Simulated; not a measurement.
A first try at a rigid scan of one bond length of ClGeHI, SMILES [Cl][GeH][I], using the program's Python interface.

`clgehi.xyz`
```text
4

Cl   -1.92000    0.11100   -0.50290
Ge    0.19080    0.24040   -0.46250
I     1.06890   -1.88480    0.56380
H     0.71580    1.47320    0.38120
```

Script `scan.py`:
```python
"""Potential curve of ClGeHI along one bond."""

import warnings

import dft as az
import matplotlib.pyplot as plt
import numpy as np


def main() -> None:
    warnings.simplefilter("ignore", az.DeckWarning)

    mol = az.Crystal.molecule_from_extxyz("clgehi.xyz")

    symbols = [site.symbol for site in mol.cartesian_sites]
    start = np.array([site.position_ang for site in mol.cartesian_sites])
    axis = (start[0] - start[1]) / np.linalg.norm(start[0] - start[1])
    moving = [0]
    lengths, energies = [1.8, 1.95, 2.12, 2.33, 2.64, 3.17, 3.81, 4.65], []
    for length in lengths:
        xyz = start.copy()
        xyz[moving] += (length - np.linalg.norm(start[0] - start[1])) * axis
        point = az.Crystal.molecule()
        for symbol, place in zip(symbols, xyz):
            point = point.atom(symbol, place.tolist())
        model = (
            point.calculation()
            .basis(gaussian="def2-SVP")
            .functional("CAM-B3LYP")
            .spin("collinear", total=1)  # spin-polarised run
        )
        data = model.report
        energies.append(data["free_energy_ev"])
        print(f"r = {length:6.3f} A  E = {energies[-1]:.5f} eV  <S^2> = {abs(data['mean_field']['state']['spin_squared']):.3f}")

    print("energy above the lowest point (eV):", [round(e - min(energies), 3) for e in energies])
    plt.figure(figsize=(4.5, 3))
    plt.plot(lengths, np.array(energies) - min(energies), "o-")
    plt.xlabel("bond length (A)")
    plt.ylabel("E - E(min) (eV)")
    plt.tight_layout()
    plt.savefig("scan.png", dpi=100)


if __name__ == "__main__":
    main()
```

```console
$ python scan.py
Traceback (most recent call last):
  File "scan.py", line 46, in <module>
    main()
    ~~~~^^
  File "scan.py", line 32, in main
    data = model.report
           ^^^^^^^^^^^^
AttributeError: 'Calculation' object has no attribute 'report'
```

Why does it end like this?

The fault: the calculation is never run. The change:

```diff
--- before
+++ after
@@ -31,3 +31,3 @@
         )
-        data = model.report
+        data = model.run(threads=1, pin="off").report
         energies.append(data["free_energy_ev"])
```

After the fix:

```console
$ python scan.py
r =  1.800 A  E = -77149.80787 eV  <S^2> = 0.753
r =  1.950 A  E = -77151.16914 eV  <S^2> = 0.754
r =  2.120 A  E = -77151.65292 eV  <S^2> = 0.754
r =  2.330 A  E = -77151.50282 eV  <S^2> = 0.755
r =  2.640 A  E = -77150.75783 eV  <S^2> = 0.761
r =  3.170 A  E = -77149.59073 eV  <S^2> = 0.820
r =  3.810 A  E = -77149.06054 eV  <S^2> = 0.777
r =  4.650 A  E = -77148.93107 eV  <S^2> = 0.752
energy above the lowest point (eV): [1.845, 0.484, 0.0, 0.15, 0.895, 2.062, 2.592, 2.722]
```

Caveats:
- Total energies depend on the basis set; only differences at equal settings carry meaning.
- The rest of the molecule is held rigid at a force-field or estimated start geometry, and the basis set is modest; single-reference methods fail as a bond breaks.
- def2 sets replace the cores of elements past krypton by effective core potentials.
- The run takes the species as open-shell (spin multiplicity 2), which needn't be its ground state.
- The expectation value of S² is noticeably off S(S+1) in at least one run, so that state is spin-contaminated.
- Spin-orbit coupling of the heavy open-shell atom is left out.
- Finished in 89 s on 1 thread of Arm Neoverse V1, on a shared host, peak memory 0.45 GiB.
